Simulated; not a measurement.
# AlBW: one candidate of a structure search, part 2 of 3

Where does this trial cell of AlBW go when cell and atoms are let free?

DFT PBE, scalar-relativistic, plane waves, PAW.

**3. Coarse relaxation**

input.yaml

```yaml
crystal:
  lattice:
    - [2.65465462, 0.0, 0.0]
    - [0.0, 2.96877746, 0.0]
    - [0.0, 0.0, 5.03659048]
  atoms:
    - { symbol: Al, position: [0.0, 0.5, 0.5] }
    - { symbol: B, position: [0.0, 0.5, 0.0] }
    - { symbol: W, position: [0.5, 0.0, 0.5] }
basis:
  ecutwfc: 420
kpoints:
  mp_grid: { grid: [6, 6, 4] }
hamiltonian:
  xc: pbe
scf:
  occupations: { method: gaussian, width: 0.1 }
  lower_state_search: "off"
output:
  forces: true
  stress: true
  eigenvalues: true
relax:
  adjacent_minimum: "off"
  f_tol: 0.04
  max_steps: 70
  cell: { stress_tol: 0.4 }
```

Run with:

```bash
dft run input.yaml --threads 1 --pin off --max-ram 2560MiB --backend cpu --events-out ev --progress --plain --runs-dir out
```

The log of the run:

```text
Warning: RAYON_NUM_THREADS=1 ignored (pool sized by the plan → 1); use --threads N
Engine: dft, x86_64-unknown-linux-gnu
Pseudopotentials: kind: paw
Pseudopotential: Al, paw, valence charge 3, recommended cutoff 420 eV (normal), Al.paw
Pseudopotential: B, paw, valence charge 3, recommended cutoff 420 eV (normal), B.paw
Pseudopotential: W, paw, valence charge 14, recommended cutoff 420 eV (normal), W.paw
Functional definition: PBE
  parameter kappa = 0.804
  parameter beta = 0.06672455060314922
  exchange = pbe_x(kappa = kappa, mu = beta*pi^2/3)
  correlation = pbe_c(beta = beta)
Crystal: 3 atoms, lattice volume = 39.694 Å³
Basis set: ecut = 420 eV, 785 PW (Γ), exchange–correlation on 36×40×72 points (8 copies of the dense FFT grid, shifted against one another)
Bands: 14, of which v1, the nominal top of the filled ones, is band 10 counted from 1 (9 counted from 0)
Symmetry: 8 space group operations
Space group: Pmmm (ITA 47), of the structure as read, at distance tolerance 3.4e-5 Å
k-points: 48 of 144
Non-local potential: Al, projectors of the file, l = 0: 2, l = 1: 2, l = 2: 1
Non-local potential: B, projectors of the file, l = 0: 2, l = 1: 2, l = 2: 1
Non-local potential: W, projectors of the file, l = 0: 3, l = 1: 2, l = 2: 2, l = 3: 1
PAW form: soft (Blöchl's): semilocal exchange-correlation on the pseudo side does not see the compensation charge
PAW one-centre angular grid: Al, 110 points (default); XC on 64 Gauss nodes
PAW one-centre angular grid: B, 110 points (default); XC on 64 Gauss nodes
PAW one-centre angular grid: W, 590 points (default); XC on 64 Gauss nodes
Initial density: superposition of atomic densities (neutral atoms: chi_scale 0, normalization atom), corrected by the library's trained network
Initial wavefunctions: pseudopotential atomic-orbital guess
Functional: x = pbe(κ = 0.804, μ = 0.2195149727645171), c = pbe(β = 0.06672455060314922)
SCF iter   1: F=—  HF=-11062.348103 eV  |F-HF|=—  |Δ(HF+E_count)|=         —  Δρ=1.26e-2  dr2=3.53e-2  ethr=1.77e-3  ⟨swp⟩=5.7  Hψ=3911  notcnv=0
preconditioner: auto → none  [metal: Δε(μ)=0.006 eV  Ē_g=6.146 eV  σ=0.100 eV  W_gap=0.03  n_scr=6 (ndim 8)  ℏωp=20.4 eV  f_vac=0.000  D(μ)=2.91/eV (n_scr^D=36)  sad-step TF]
SCF iter   2: F=—  HF=-11062.349444 eV  |F-HF|=—  |Δ(HF+E_count)|=   1.34e-3  Δρ=7.10e-3  dr2=1.49e-2  ethr=1.77e-4  ⟨swp⟩=1.0  Hψ=1056  notcnv=0
SCF iter   3: F=—  HF=-11062.349678 eV  |F-HF|=—  |Δ(HF+E_count)|=   2.35e-4  Δρ=6.72e-4  dr2=2.31e-4  ethr=7.45e-5  ⟨swp⟩=1.0  Hψ=671  notcnv=0
SCF iter   4: F=—  HF=-11062.349705 eV  |F-HF|=—  |Δ(HF+E_count)|=   2.68e-5  Δρ=1.92e-4  dr2=8.89e-6  ethr=1.16e-6  ⟨swp⟩=2.3  Hψ=904  notcnv=0
SCF iter   5: F=—  HF=-11062.349911 eV  |F-HF|=—  |Δ(HF+E_count)|=   2.06e-4  Δρ=4.39e-5  dr2=8.66e-7  ethr=4.44e-8  ⟨swp⟩=2.1  Hψ=963  notcnv=0
SCF iter   6: F=—  HF=-11062.349911 eV  |F-HF|=—  |Δ(HF+E_count)|=   1.63e-7  Δρ=1.15e-5  dr2=1.04e-7  ethr=5.00e-10  ⟨swp⟩=6.2  Hψ=3371  notcnv=0
SCF iter   7: F=-11062.349911 eV  HF=-11062.349911 eV  |F-HF|=2.54e-9  |Δ(HF+E_count)|=   1.08e-8  Δρ=3.47e-6  dr2=4.07e-9  ethr=5.00e-10  ⟨swp⟩=4.0  Hψ=2082  notcnv=0
SCF 1 converged in 7 iterations: F = -11062.349911 eV  dr2 = 4.07e-9
relax step   1: F+E_penalty+E_count = -11062.34991081 eV  Δ(F+E_penalty+E_count) = +0.000e0 eV  max|allowed force component| = 1.052e-30 eV/Å  Δτ_max = 0.0000 Å  P = +108.389 GPa  Ω = 39.694 Å³  (7 SCF iters, dr2 threshold 1.00e-7 eV, accepted)
Crystal: 3 atoms, lattice volume = 43.020 Å³
Basis set: ecut = 420 eV, 839 PW (Γ), exchange–correlation on 36×40×72 points (8 copies of the dense FFT grid, shifted against one another)
Initial density: handed on by an earlier stage of this run
Initial wavefunctions: those handed on with the density
SCF iter   1: F=—  HF=-11065.989837 eV  |F-HF|=—  |Δ(HF+E_count)|=         —  Δρ=3.29e-2  dr2=1.72e0  ethr=3.10e-3  ⟨swp⟩=6.4  Hψ=3914  notcnv=0
preconditioner: auto → Kerker (q_TF=auto, 2.401 Å⁻¹)  [metal: Δε(μ)=0.043 eV  Ē_g=5.641 eV  σ=0.100 eV  W_gap=0.23  n_scr=10 (ndim 8)  ℏωp=19.6 eV  f_vac=0.000  D(μ)=3.70/eV (n_scr^D=46)]
SCF iter   2: F=—  HF=-11065.839257 eV  |F-HF|=—  |Δ(HF+E_count)|=   1.51e-1  Δρ=1.85e-2  dr2=5.43e-1  ethr=3.10e-3  ⟨swp⟩=1.0  Hψ=1058  notcnv=0
SCF iter   3: F=—  HF=-11065.762748 eV  |F-HF|=—  |Δ(HF+E_count)|=   7.65e-2  Δρ=4.12e-3  dr2=6.00e-3  ethr=2.72e-3  ⟨swp⟩=2.0  Hψ=808  notcnv=0  defer=2
SCF iter   4: F=—  HF=-11065.762019 eV  |F-HF|=—  |Δ(HF+E_count)|=   7.29e-4  Δρ=1.39e-3  dr2=9.56e-4  ethr=3.00e-5  ⟨swp⟩=1.6  Hψ=1057  notcnv=0  defer=2
SCF iter   5: F=—  HF=-11065.761967 eV  |F-HF|=—  |Δ(HF+E_count)|=   5.22e-5  Δρ=3.43e-4  dr2=6.94e-5  ethr=4.78e-6  ⟨swp⟩=1.8  Hψ=775  notcnv=0  defer=2
SCF iter   6: F=—  HF=-11065.762265 eV  |F-HF|=—  |Δ(HF+E_count)|=   2.98e-4  Δρ=9.00e-5  dr2=6.09e-6  ethr=3.47e-7  ⟨swp⟩=2.1  Hψ=867  notcnv=0  defer=2
SCF iter   7: F=-11065.762265 eV  HF=-11065.762265 eV  |F-HF|=1.30e-7  |Δ(HF+E_count)|=   2.75e-7  Δρ=3.13e-5  dr2=2.91e-7  ethr=1.50e-9  ⟨swp⟩=3.9  Hψ=2894  notcnv=0
SCF 2 converged in 7 iterations: F = -11065.762265 eV  dr2 = 2.91e-7
relax step   2: F+E_penalty+E_count = -11065.76226518 eV  Δ(F+E_penalty+E_count) = -3.412e0 eV  max|allowed force component| = 4.207e-30 eV/Å  Δτ_max = 0.0000 Å  P = +69.813 GPa  Ω = 43.020 Å³  energy of the carried Pulay correction = -1.540e-3 eV  (7 SCF iters, dr2 threshold 3.00e-7 eV, accepted)
Crystal: 3 atoms, lattice volume = 45.859 Å³
Basis set: ecut = 420 eV, 895 PW (Γ), exchange–correlation on 36×40×72 points (8 copies of the dense FFT grid, shifted against one another)
SCF iter   1: F=—  HF=-11068.467204 eV  |F-HF|=—  |Δ(HF+E_count)|=         —  Δρ=2.53e-2  dr2=1.01e0  ethr=3.10e-3  ⟨swp⟩=6.2  Hψ=3964  notcnv=0
preconditioner: auto → Kerker (q_TF=auto, 2.376 Å⁻¹)  [metal: Δε(μ)=0.015 eV  Ē_g=5.413 eV  σ=0.100 eV  W_gap=0.08  n_scr=10 (ndim 8)  ℏωp=19.0 eV  f_vac=0.000  D(μ)=4.19/eV (n_scr^D=48)]
SCF iter   2: F=—  HF=-11068.370995 eV  |F-HF|=—  |Δ(HF+E_count)|=   9.62e-2  Δρ=1.30e-2  dr2=2.75e-1  ethr=3.10e-3  ⟨swp⟩=1.0  Hψ=1056  notcnv=0
SCF iter   3: F=—  HF=-11068.334047 eV  |F-HF|=—  |Δ(HF+E_count)|=   3.69e-2  Δρ=2.46e-3  dr2=2.06e-3  ethr=1.38e-3  ⟨swp⟩=2.0  Hψ=757  notcnv=0  defer=1
SCF iter   4: F=—  HF=-11068.333726 eV  |F-HF|=—  |Δ(HF+E_count)|=   3.21e-4  Δρ=5.13e-4  dr2=2.07e-4  ethr=1.03e-5  ⟨swp⟩=2.5  Hψ=1227  notcnv=0
SCF iter   5: F=—  HF=-11068.333978 eV  |F-HF|=—  |Δ(HF+E_count)|=   2.52e-4  Δρ=1.93e-4  dr2=2.67e-5  ethr=1.03e-6  ⟨swp⟩=1.3  Hψ=720  notcnv=0
SCF iter   6: F=—  HF=-11068.333978 eV  |F-HF|=—  |Δ(HF+E_count)|=   6.80e-7  Δρ=5.06e-5  dr2=1.81e-6  ethr=1.34e-7  ⟨swp⟩=2.2  Hψ=906  notcnv=0
SCF iter   7: F=-11068.333978 eV  HF=-11068.333978 eV  |F-HF|=1.20e-8  |Δ(HF+E_count)|=   2.47e-7  Δρ=1.46e-5  dr2=7.02e-8  ethr=1.50e-9  ⟨swp⟩=5.5  Hψ=2940  notcnv=0
SCF 3 converged in 7 iterations: F = -11068.333978 eV  dr2 = 7.02e-8
relax step   3: F+E_penalty+E_count = -11068.33397776 eV  Δ(F+E_penalty+E_count) = -2.572e0 eV  max|allowed force component| = 4.215e-30 eV/Å  Δτ_max = 0.0000 Å  P = +41.462 GPa  Ω = 45.859 Å³  energy of the carried Pulay correction = -2.645e-3 eV  (7 SCF iters, dr2 threshold 3.00e-7 eV, accepted)
[... from here on, the SCF cycles and remarks between the steps are left out ...]
relax step   4: F+E_penalty+E_count = -11070.12124975 eV  Δ(F+E_penalty+E_count) = -1.787e0 eV  max|allowed force component| = 4.191e-30 eV/Å  Δτ_max = 0.0000 Å  P = +21.658 GPa  Ω = 47.746 Å³  energy of the carried Pulay correction = -3.182e-3 eV  (7 SCF iters, dr2 threshold 3.00e-7 eV, accepted)
relax step   5: F+E_penalty+E_count = -11071.15273599 eV  Δ(F+E_penalty+E_count) = -1.031e0 eV  max|allowed force component| = 4.930e-31 eV/Å  Δτ_max = 0.0000 Å  P = +10.643 GPa  Ω = 48.123 Å³  energy of the carried Pulay correction = -3.032e-3 eV  (6 SCF iters, dr2 threshold 3.00e-7 eV, accepted)
relax step   6: F+E_penalty+E_count = -11071.70246447 eV  Δ(F+E_penalty+E_count) = -5.497e-1 eV  max|allowed force component| = 8.398e-30 eV/Å  Δτ_max = 0.0000 Å  P = +5.871 GPa  Ω = 47.462 Å³  energy of the carried Pulay correction = -2.452e-3 eV  (6 SCF iters, dr2 threshold 3.00e-7 eV, accepted)
relax step   7: F+E_penalty+E_count = -11071.89893752 eV  Δ(F+E_penalty+E_count) = -1.965e-1 eV  max|allowed force component| = 0.000e0 eV/Å  Δτ_max = 0.0000 Å  P = -0.273 GPa  Ω = 48.637 Å³  energy of the carried Pulay correction = -2.749e-3 eV  (6 SCF iters, dr2 threshold 3.00e-7 eV, accepted)
relax step   8: F+E_penalty+E_count = -11071.91122222 eV  Δ(F+E_penalty+E_count) = -1.228e-2 eV  max|allowed force component| = 8.415e-30 eV/Å  Δτ_max = 0.0000 Å  P = +0.030 GPa  Ω = 48.235 Å³  energy of the carried Pulay correction = -2.501e-3 eV  (6 SCF iters, dr2 threshold 3.00e-7 eV, accepted)
relax step   9: F+E_penalty+E_count = -11071.91165035 eV  Δ(F+E_penalty+E_count) = -4.281e-4 eV  max|allowed force component| = 7.363e-30 eV/Å  Δτ_max = 0.0000 Å  P = +0.075 GPa  Ω = 48.226 Å³  energy of the carried Pulay correction = -2.501e-3 eV  (6 SCF iters, dr2 threshold 3.00e-7 eV, accepted)
relax step  10: F+E_penalty+E_count = -11071.91219898 eV  Δ(F+E_penalty+E_count) = -5.486e-4 eV  max|allowed force component| = 8.464e-30 eV/Å  Δτ_max = 0.0000 Å  P = +0.044 GPa  Ω = 48.232 Å³  energy of the carried Pulay correction = -2.513e-3 eV  (6 SCF iters, dr2 threshold 3.00e-7 eV, accepted)
relax step  11: F+E_penalty+E_count = -11072.05079813 eV  Δ(F+E_penalty+E_count) = -1.386e-1 eV  max|allowed force component| = 4.125e-30 eV/Å  Δτ_max = 0.0000 Å  P = +2.934 GPa  Ω = 48.232 Å³  stress off target by 6.66e0 GPa  SCF on the basis re-selected at this cell (its energy is not comparable with the rows above)  (6 SCF iters)
relax step  12: F+E_penalty+E_count = -11072.14540064 eV  Δ(F+E_penalty+E_count) = -9.460e-2 eV  max|allowed force component| = 3.333e-29 eV/Å  Δτ_max = 0.0000 Å  P = +0.680 GPa  Ω = 49.079 Å³  energy of the carried Pulay correction = -4.426e-4 eV  (6 SCF iters, dr2 threshold 3.00e-7 eV, accepted)
relax step  13: F+E_penalty+E_count = -11072.34371523 eV  Δ(F+E_penalty+E_count) = -1.983e-1 eV  max|allowed force component| = 4.240e-30 eV/Å  Δτ_max = 0.0000 Å  P = +0.973 GPa  Ω = 48.709 Å³  energy of the carried Pulay correction = -2.690e-4 eV  (6 SCF iters, dr2 threshold 3.00e-7 eV, accepted)
relax step  14: F+E_penalty+E_count = -11072.52081324 eV  Δ(F+E_penalty+E_count) = -1.771e-1 eV  max|allowed force component| = 4.240e-30 eV/Å  Δτ_max = 0.0000 Å  P = +2.142 GPa  Ω = 48.330 Å³  energy of the carried Pulay correction = -1.147e-4 eV  (6 SCF iters, dr2 threshold 3.00e-7 eV, accepted)
relax step  15: F+E_penalty+E_count = -11072.64599841 eV  Δ(F+E_penalty+E_count) = -1.252e-1 eV  max|allowed force component| = 1.982e-28 eV/Å  Δτ_max = 0.0000 Å  P = +2.293 GPa  Ω = 48.368 Å³  energy of the carried Pulay correction = -1.470e-4 eV  (6 SCF iters, dr2 threshold 3.00e-7 eV, accepted)
relax step  16: F+E_penalty+E_count = -11072.69762139 eV  Δ(F+E_penalty+E_count) = -5.162e-2 eV  max|allowed force component| = 4.174e-30 eV/Å  Δτ_max = 0.0000 Å  P = +0.693 GPa  Ω = 49.137 Å³  energy of the carried Pulay correction = -5.111e-4 eV  (6 SCF iters, dr2 threshold 3.00e-7 eV, accepted)
relax step  17: F+E_penalty+E_count = -11072.70818381 eV  Δ(F+E_penalty+E_count) = -1.056e-2 eV  max|allowed force component| = 3.818e-29 eV/Å  Δτ_max = 0.0000 Å  P = -0.323 GPa  Ω = 49.664 Å³  energy of the carried Pulay correction = -8.059e-4 eV  (6 SCF iters, dr2 threshold 3.00e-7 eV, accepted)
relax step  18: F+E_penalty+E_count = -11072.70797140 eV  Δ(F+E_penalty+E_count) = +2.124e-4 eV  max|allowed force component| = 3.373e-29 eV/Å  Δτ_max = 0.0000 Å  P = +0.581 GPa  Ω = 49.330 Å³  energy of the carried Pulay correction = -6.155e-4 eV  (6 SCF iters, dr2 threshold 3.00e-7 eV, rejected (line search))
relax step  19: F+E_penalty+E_count = -11072.70855649 eV  Δ(F+E_penalty+E_count) = -3.727e-4 eV  max|allowed force component| = 4.240e-30 eV/Å  Δτ_max = 0.0000 Å  P = -0.016 GPa  Ω = 49.546 Å³  energy of the carried Pulay correction = -7.365e-4 eV  (6 SCF iters, accepted)
relax step  20: F+E_penalty+E_count = -11072.72961113 eV  Δ(F+E_penalty+E_count) = -2.105e-2 eV  max|allowed force component| = 4.174e-30 eV/Å  Δτ_max = 0.0000 Å  P = +0.415 GPa  Ω = 49.546 Å³  stress off target by 1.20e0 GPa  SCF on the basis re-selected at this cell (its energy is not comparable with the rows above)  (6 SCF iters)
relax step  21: F+E_penalty+E_count = -11072.73083174 eV  Δ(F+E_penalty+E_count) = -1.221e-3 eV  max|allowed force component| = 4.109e-30 eV/Å  Δτ_max = 0.0000 Å  P = -0.062 GPa  Ω = 49.809 Å³  energy of the carried Pulay correction = -1.194e-4 eV  (6 SCF iters, dr2 threshold 3.00e-7 eV, accepted)
iter 1 solved again at ethr=2.52e-8 eV; its pass at ethr=3.10e-3 eV (dr2=5.04e-6 eV) is discarded
SCF iter   1: F=—  HF=-11072.730989 eV  |F-HF|=—  |Δ(HF+E_count)|=         —  Δρ=3.74e-5  dr2=7.86e-8  ethr=2.52e-8  ⟨swp⟩=3.3  Hψ=5745  notcnv=0
preconditioner: auto → none  [metal: Δε(μ)=0.031 eV  Ē_g=5.167 eV  σ=0.100 eV  W_gap=0.17  n_scr=8 (ndim 8)  ℏωp=18.2 eV  f_vac=0.000  D(μ)=2.58/eV (n_scr^D=22)]
SCF iter   2: F=—  HF=-11072.730982 eV  |F-HF|=—  |Δ(HF+E_count)|=   7.06e-6  Δρ=1.92e-5  dr2=3.60e-8  ethr=3.93e-10  ⟨swp⟩=2.0  Hψ=976  notcnv=0
SCF iter   3: F=—  HF=-11072.730983 eV  |F-HF|=—  |Δ(HF+E_count)|=   4.33e-7  Δρ=1.25e-5  dr2=6.10e-9  ethr=1.80e-10  ⟨swp⟩=1.1  Hψ=687  notcnv=0
iter 4 did not close the SCF: its close was put off for the readings that it lacked (scf_convergence_deferred on its scf_iter line)
SCF iter   4: F=-11072.730983 eV  HF=-11072.730983 eV  |F-HF|=2.06e-9  |Δ(HF+E_count)|=   3.47e-7  Δρ=1.25e-6  dr2=3.59e-10  ethr=3.05e-11  ⟨swp⟩=2.0  Hψ=956  notcnv=0
iter 5 did not close the SCF: its close was put off for the readings that it lacked (scf_convergence_deferred on its scf_iter line)
SCF iter   5: F=-11072.730983 eV  HF=-11072.730983 eV  |F-HF|=7.28e-11  |Δ(HF+E_count)|=   2.20e-9  Δρ=4.01e-7  dr2=1.33e-10  ethr=1.79e-12  ⟨swp⟩=2.3  Hψ=917  notcnv=0
SCF iter   6: F=-11072.730983 eV  HF=-11072.730983 eV  |F-HF|=5.46e-12  |Δ(HF+E_count)|=  1.82e-12  Δρ=1.04e-7  dr2=8.08e-12  ethr=1.00e-12  ⟨swp⟩=2.0  Hψ=1829  notcnv=0
SCF 22 converged in 6 iterations: F = -11072.730983 eV  dr2 = 8.08e-12
relax step  22: F+E_penalty+E_count = -11072.73098297 eV  Δ(F+E_penalty+E_count) = -1.512e-4 eV  max|allowed force component| = 4.191e-30 eV/Å  Δτ_max = 0.0000 Å  P = -0.062 GPa  Ω = 49.809 Å³  stress off target by 1.32e-1 GPa  SCF on the basis re-selected at this cell (its energy is not comparable with the rows above)  (6 SCF iters)
basis re-selected at this cell: Δ(F+E_penalty+E_count) = -1.512e-4 eV, ΔP = +0.000 GPa vs the last step (what re-selecting the basis moved, of the pressure what is left beyond the Pulay correction that the steps carried, after the strain that the cell walked since its last selection, with what the two solves' SCF thresholds leave and, on support functions, any second-order correction that the steps lacked; it is no measure of the basis error at this ecutwfc). This SCF's stress stands 1.32e-1 GPa from its target on what of the cell is left free (relax.cell.stress_tol is 4.00e-1 GPa) and its largest allowed force component is 4.19e-30 eV/Å (relax.f_tol is 4.00e-2 eV/Å): within both
SCF converged after 6 iterations
Free energy (F): -11072.730983 eV
Harris-Foulkes:  -11072.730983 eV  (|F-HF|=5.46e-12)
Internal energy: -11072.718075 eV  (E = F + TS)
E sigma→0 (E₀):  -11072.724529 eV
Entropy (-TS):   -0.012908 eV (-4.303 meV/atom)
Fermi energy:    10.112993 eV
--- Per-component energies (eV) ---
  E_band       = -217.608154
  E_kinetic    = 510.385405
  E_local      = -1306.724771  (includes V_loc(G=0)·N_el)
  E_nonlocal   = 29.243829
  E_hartree    = 490.352753
  E_xc         = -333.553248
  E_vxc        = -298.909473  (∫ρ·V_xc dr)
  E_paw        = -9109.459364  (= ΣΔE_a)
  E_vpaw       = -132.308655  (= ΣTr[D̂ρ^β])
  E_aug_tail   = -0.000066  (compensation charges beyond the density's cutoff)
  E_ewald      = -1352.962612
  E_smearing   = -0.012908  (= −TS)
  E_closure    = 0.000000  (closes the sum)
  Σ components = -11072.730983   (vs F -11072.730983, Δ=0.00e0)
--- Forces (eV/Å), atoms counted from 1 ---
  atom   1  Al     0.00000000     0.00000000     0.00000000
  atom   2  B      0.00000000     0.00000000     0.00000000
  atom   3  W      0.00000000     0.00000000     0.00000000
  max |Σ_I F_I| component: 6.36e-30 eV/Å
--- Stress (GPa, compression-positive) ---
        0.038988       0.000000       0.000000
        0.000000      -0.131968       0.000000
        0.000000       0.000000      -0.092339
  P = ⅓ Tr σ = -0.0618 GPa (-0.618 kbar)
--- Band table (eV; the first three rows and the last of 48) ---
  k-point 0: bands = ["-63.9942", "-28.3446", "-28.2143", "-27.4654", "-0.2685", "5.4600", "6.7685", "6.9142", "7.5592", "9.0919", "9.2488", "12.8671", "13.4058", "14.3432"]
  k-point 1: bands = ["-63.9942", "-28.3490", "-28.2139", "-27.4652", "0.2207", "3.9376", "5.8031", "7.3908", "8.8762", "9.5237", "10.2994", "12.8758", "13.3171", "13.7254"]
  k-point 2: bands = ["-63.9941", "-28.3533", "-28.2135", "-27.4651", "1.3761", "2.0083", "5.8474", "7.2449", "9.8261", "10.1506", "11.9265", "12.1927", "12.8845", "13.1328"]
  k-point 47: bands = ["-63.8751", "-28.9154", "-28.1877", "-28.0375", "4.7613", "5.8676", "6.8964", "7.1560", "8.5533", "9.3962", "10.3350", "11.7540", "11.8422", "11.9558"]
--- Relaxed structure (19 steps of the walk, 18 accepted, 3 SCFs on fresh bases) ---
  F+E_penalty+E_count = -11072.73098297 eV   max|allowed force component| = 4.191e-30 eV/Å   (the final SCF, on the basis selected at the relaxed cell)
  cell:  # Å, volume = 49.8094 Å³
    - [2.58438642825437, 0.0, 0.0]
    - [0.0, 4.679192340673712, 0.0]
    - [0.0, 0.0, 4.118919466079378]
  atoms:
    - { symbol: Al, position: [-1.0567098626194569e-34, 0.49999999999999994, 0.49999999999999994] }
    - { symbol: B, position: [5.713955777422677e-35, 0.49999999999999994, 0.0] }
    - { symbol: W, position: [0.5, 0.0, 0.49999999999999994] }
```

Run time: 52 s. Hardware: 1 thread of AMD EPYC 7R43 (Zen 3), shared host; peak memory 0.39 GiB.

Relaxation path:

```
step  energy from step 1 (eV/cell)  largest force component (eV/Å)  pressure (GPa)  volume (Å³)
   1                        0.0000                          0.0000          108.39        39.69
   2                       -3.4124                          0.0000           69.81        43.02
   3                       -5.9841                          0.0000           41.46        45.86
   4                       -7.7713                          0.0000           21.66        47.75
   5                       -8.8028                          0.0000           10.64        48.12
   6                       -9.3526                          0.0000            5.87        47.46
   7                       -9.5490                          0.0000           -0.27        48.64
   8                       -9.5613                          0.0000            0.03        48.23
   9                       -9.5617                          0.0000            0.08        48.23
  10                       -9.5623                          0.0000            0.04        48.23
  11                       -9.7009                          0.0000            2.93        48.23
  12                       -9.7955                          0.0000            0.68        49.08
  13                       -9.9938                          0.0000            0.97        48.71
  14                      -10.1709                          0.0000            2.14        48.33
  15                      -10.2961                          0.0000            2.29        48.37
  16                      -10.3477                          0.0000            0.69        49.14
  17                      -10.3583                          0.0000           -0.32        49.66
  18                      -10.3581                          0.0000            0.58        49.33
  19                      -10.3586                          0.0000           -0.02        49.55
  20                      -10.3797                          0.0000            0.42        49.55
  21                      -10.3809                          0.0000           -0.06        49.81
  22                      -10.3811                          0.0000           -0.06        49.81
```

Step 1 is the start. Steps 11, 20, 22 each repeat the geometry before them on a plane-wave basis chosen anew, so the energy can jump there without any move. Step 18 was tried and not accepted.

|  | before | after | change |
| --- | --- | --- | --- |
| a (Å) | 2.655 | 2.584 | -2.6 % |
| b (Å) | 2.969 | 4.679 | +57.6 % |
| c (Å) | 5.037 | 4.119 | -18.2 % |
| volume (Å³/atom) | 13.23 | 16.60 | +25.5 % |
| shortest distance (Å) | 1.991 | 2.059 | +3.4 % |
| space group (0.01 Å) | Pmmm | Pmmm | same |

The run keeps the 8 symmetry operations of the start, so it could not have lowered the symmetry.

(Part 2 of 3 ends here.)
